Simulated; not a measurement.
# CuO: the cost of one run

Computed with an electronic-structure code (DFT PBE, scalar-relativistic, plane waves, PAW, unless a step's input says otherwise).

### Step 1. The structure to begin with

The structure is tetragonal, space group P4_2/mmc (No. 131). Conventional cell: a = 2.965 Å, b = 2.965 Å, c = 5.214 Å, α = 90.00°, β = 90.00°, γ = 90.00°. Around Cu (site symmetry mmm) lie 4 O at 1.97 Å. O (site symmetry -4m2) is surrounded by 4 Cu at 1.97 Å.

Structure file:

```xyz
4
Lattice="2.9651 0.0000 0.0000 0.0000 2.9651 0.0000 0.0000 0.0000 5.2135" Properties=species:S:1:pos:R:3 pbc="T T T"
Cu    1.4826    0.0000    0.0000
Cu    0.0000    1.4826    2.6068
O     0.0000    0.0000    1.3034
O     0.0000    0.0000    3.9101
```

(A quick probe on a coarse mesh, which set the mesh and smearing, is not shown.)

### Step 3. Relaxing cell and atoms

The input, input.yaml:

```yaml
crystal:
  lattice:
    - [2.9651293145, 0.0, 0.0]
    - [0.0, 2.9651293145, 0.0]
    - [0.0, 0.0, 5.2135220728]
  atoms:
    - { symbol: Cu, position: [0.5, 0.0, 0.0] }
    - { symbol: Cu, position: [0.0, 0.5, 0.5] }
    - { symbol: O, position: [0.0, 0.0, 0.25] }
    - { symbol: O, position: [0.0, 0.0, 0.75] }
basis:
  ecutwfc: 420
kpoints:
  mp_grid: { grid: [16, 16, 10] }
hamiltonian:
  xc: pbe
scf:
  occupations: { method: gaussian, width: 0.1 }
output:
  forces: true
  stress: true
  eigenvalues: true
relax:
  adjacent_minimum: "off"
  f_tol: 0.01
  max_steps: 80
  cell: { stress_tol: 0.05 }
```

Launch:

```console
> dft run input.yaml --threads 1 --pin off --max-ram 2560MiB --backend cpu --events-out ev --progress --plain --runs-dir out
```

**Question.** How long does this run take on 1 thread of Arm Neoverse V1, shared host, and how much memory does it need?

About 2 min, with a peak of 0.52 GiB.
